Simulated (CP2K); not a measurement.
**MoHO3F (SMILES [O]=[Mo](=[O])([OH])[F]) at PM6**

Aim: the energy change on altering one bond length of MoHO3F at PM6, from 2 runs. 

The results are computed with CP2K 2026.2.

4 further runs of the same task are left out: 1 that didn't finish, 3 set aside as unsound or not needed.

### 1 The molecule

MoHO3F: 6 atoms, total charge 0, spin state singlet. SMILES: `[O]=[Mo](=[O])([OH])[F]`. The shape comes from GFN2-xTB, which is rough for such elements, and wasn't checked as a minimum. This is one conformer, not always the lowest.

Bond lengths: O1–Mo2 1.637 Å, Mo2–O3 1.638 Å, Mo2–O4 1.742 Å, Mo2–F5 1.780 Å, O4–H6 0.965 Å. Angles: O1–Mo2–O3 110.9°, O1–Mo2–O4 110.6°, O1–Mo2–F5 107.1°, O3–Mo2–O4 110.6°, O3–Mo2–F5 107.1°, O4–Mo2–F5 110.4°, Mo2–O4–H6 170.3°.

### 2 The energy at PM6

The input, gas.inp:

```
&GLOBAL
  PROJECT gas
  RUN_TYPE ENERGY
  PRINT_LEVEL MEDIUM
&END GLOBAL
&FORCE_EVAL
  METHOD QUICKSTEP
  &DFT
    CHARGE 0
    MULTIPLICITY 1
    &QS
      METHOD PM6
      EPS_DEFAULT 1.0E-10
      &SE
        &COULOMB
          CUTOFF [angstrom] 50
          RC_RANGE [angstrom] 0
        &END COULOMB
        &EXCHANGE
          CUTOFF [angstrom] 50
          RC_RANGE [angstrom] 0
        &END EXCHANGE
      &END SE
    &END QS
    &POISSON
      PERIODIC NONE
      POISSON_SOLVER ANALYTIC
    &END POISSON
    &SCF
      SCF_GUESS ATOMIC
      EPS_SCF 1.0E-07
      MAX_SCF 150
      ADDED_MOS 8
      &DIAGONALIZATION
        ALGORITHM STANDARD
      &END DIAGONALIZATION
      &MIXING
        METHOD DIRECT_P_MIXING
        ALPHA 0.4
      &END MIXING
      &SMEAR ON
        METHOD FERMI_DIRAC
        ELECTRONIC_TEMPERATURE [K] 300
      &END SMEAR
    &END SCF
    &PRINT
      &MOMENTS
        PERIODIC F
        REFERENCE COM
        MAX_MOMENT 1
      &END MOMENTS
      &MO ON
        ENERGIES T
        OCCUPATION_NUMBERS T
        NDIGITS 6
        &EACH
          QS_SCF 0
        &END EACH
        ADD_LAST NUMERIC
      &END MO
      &HIRSHFELD OFF
      &END HIRSHFELD
    &END PRINT
  &END DFT
  &SUBSYS
    &CELL
      ABC [angstrom] 19.2 19 18.4
      PERIODIC NONE
    &END CELL
    &COORD
      O      0.792040    -1.057750     1.287140
      Mo     0.270490    -0.340430    -0.089380
      O     -0.456160    -1.427420    -1.075570
      O     -0.811630     0.975120     0.277500
      F      1.711090     0.261520    -0.945100
      H     -1.505820     1.588950     0.545410
    &END COORD
    &TOPOLOGY
      &CENTER_COORDINATES
      &END CENTER_COORDINATES
    &END TOPOLOGY
  &END SUBSYS
&END FORCE_EVAL
```

Launch:

```bash
$ OMP_NUM_THREADS=1 cp2k.psmp gas.inp > gas.out
```

The program printed:

```text
CP2K| version string:                                       CP2K version 2026.2
[...]
 GLOBAL| Method name                                                        CP2K
[...]
 GLOBAL| Run type                                                         ENERGY
[...]
                             - Atoms:                                          6
[...]
                             - Spherical basis functions:                     26
[...]
 Number of electrons:                                                         32
[...]
     1 P_Mix/Diag. 0.40E+00    0.0     1.90675561       -51.3191924932 -5.13E+01
[...]
    24 DIIS/Diag.  0.42E-07    0.0     0.00000002       -57.1369906844 -7.82E-14
  *** SCF run converged in    24 steps ***
  Core-core repulsion energy [eV]:                           2278.97798407738310
  Core Hamiltonian energy [eV]:                             -2640.78324133249998
  Two-electron integral energy [eV]:                        -2385.94265733554039
  Electronic energy [eV]:                                   -3833.75457000026972
  Electronic entropic energy:                                  -0.00000000000000
  Fermi energy:                                                -0.06637951856874
  Total energy [eV]:                                        -1554.77658592288708
  Atomic reference energy [eV]:                              1546.57619378909385
  Heat of formation [kcal/mol]:                              -189.10555002446645
[...]
 SE_DIPOLE| Moment [Debye]          2.33744900      -4.05108099      -0.59648179
 SE_DIPOLE| Derivative [a.u.]       0.00000000       0.00000000       0.00000000
 ENERGY| Total FORCE_EVAL ( QS ) energy [hartree]            -57.136990684444008
[...]
```

It took 0.46 s on 1 thread of Arm Neoverse N1, shared host; peak memory 0.14 GiB.

### 3 The distorted shape

The input, job.inp:

```
&GLOBAL
   PROJECT_NAME job
   RUN_TYPE ENERGY
   PRINT_LEVEL MEDIUM
&END GLOBAL

&FORCE_EVAL
   METHOD QUICKSTEP
   &DFT
      &QS
         METHOD PM6
         EPS_DEFAULT 1.0E-10
         &SE
            &COULOMB
               CUTOFF [angstrom] 50
               RC_RANGE [angstrom] 0
            &END COULOMB
            &EXCHANGE
               CUTOFF [angstrom] 50
               RC_RANGE [angstrom] 0
            &END EXCHANGE
         &END SE
      &END QS
      &POISSON
         PERIODIC NONE
         POISSON_SOLVER ANALYTIC
      &END POISSON
      &SCF
         SCF_GUESS ATOMIC
         EPS_SCF 1.0E-07
         MAX_SCF 150
         ADDED_MOS 8
         &DIAGONALIZATION
            ALGORITHM STANDARD
         &END DIAGONALIZATION
         &MIXING
            METHOD DIRECT_P_MIXING
            ALPHA 0.4
         &END MIXING
         &SMEAR ON
            METHOD FERMI_DIRAC
            ELECTRONIC_TEMPERATURE [K] 300
         &END SMEAR
      &END SCF
      ! extra output
      &PRINT
         &MOMENTS
            PERIODIC F
            REFERENCE COM
            MAX_MOMENT 1
         &END MOMENTS
         &MO ON
            ENERGIES T
            OCCUPATION_NUMBERS T
            NDIGITS 6
            &EACH
               QS_SCF 0
            &END EACH
            ADD_LAST NUMERIC
         &END MO
         &HIRSHFELD OFF
         &END HIRSHFELD
      &END PRINT
   &END DFT
   &SUBSYS
      ! vacuum box
      &CELL
         ABC 19.5 19.2 18.4
         PERIODIC NONE
      &END CELL
      &COORD
         O      1.034994    -1.272580     1.193376
         Mo     0.513444    -0.555260    -0.183144
         O     -0.213206    -1.642250    -1.169334
         O     -0.568676     0.760290     0.183736
         F      1.954044     0.046690    -1.038864
         H     -1.505820     1.588950     0.545410
      &END COORD
      &TOPOLOGY
         &CENTER_COORDINATES
         &END CENTER_COORDINATES
      &END TOPOLOGY
   &END SUBSYS
&END FORCE_EVAL
```

Launch:

```bash
$ OMP_NUM_THREADS=1 cp2k.psmp job.inp > job.out
```

The program printed:

```text
CP2K| version string:                                       CP2K version 2026.2
[...]
 GLOBAL| Method name                                                        CP2K
[...]
 GLOBAL| Run type                                                         ENERGY
[...]
                             - Atoms:                                          6
[...]
                             - Spherical basis functions:                     26
[...]
 Number of electrons:                                                         32
[...]
     1 P_Mix/Diag. 0.40E+00    0.0     1.90232070       -51.4934283978 -5.15E+01
[...]
    20 DIIS/Diag.  0.49E-07    0.0     0.00000008       -57.0931588344 -2.20E-13
  *** SCF run converged in    20 steps ***
  Core-core repulsion energy [eV]:                           2258.50984228197240
  Core Hamiltonian energy [eV]:                             -2642.35210070999983
  Two-electron integral energy [eV]:                        -2339.48320439387453
  Electronic energy [eV]:                                   -3812.09370290693687
  Electronic entropic energy:                                  -0.00000000000000
  Fermi energy:                                                -0.05715825880924
  Total energy [eV]:                                        -1553.58386062496470
  Atomic reference energy [eV]:                              1546.57619378909385
  Heat of formation [kcal/mol]:                              -161.60064906220001
[...]
 SE_DIPOLE| Moment [Debye]          3.37914842      -5.07338941      -0.98386856
 SE_DIPOLE| Derivative [a.u.]       0.00000000       0.00000000       0.00000000
 ENERGY| Total FORCE_EVAL ( QS ) energy [hartree]            -57.093158834354725
[...]
```

It took 0.44 s on 1 thread of Arm Neoverse N1, shared host; peak memory 0.14 GiB.

### 4 Outcome

At PM6:

```
                                                         quantity            value
                                        first shape: total energy     -57.13699 Eh
                                       first shape: dipole moment           4.71 D
                                         first shape: HOMO energy        -11.34 eV
                                         first shape: LUMO energy         -0.93 eV
                                       first shape: HOMO–LUMO gap         10.41 eV
                                   first shape: heat of formation  -189.1 kcal/mol
                                    distorted shape: total energy     -57.09316 Eh
                                   distorted shape: dipole moment           6.17 D
                                     distorted shape: HOMO energy        -11.08 eV
                                     distorted shape: LUMO energy         -0.68 eV
                                   distorted shape: HOMO–LUMO gap         10.40 eV
                               distorted shape: heat of formation  -161.6 kcal/mol
energy change with the O4–H6 bond stretched from 0.965 to 1.302 Å         1.193 eV
```

What this shows: With the O4–H6 bond stretched from 0.965 to 1.302 Å the energy rises by 1.19 eV (28 kcal/mol). The first shape isn't relaxed at this level, so the change isn't measured from a minimum.
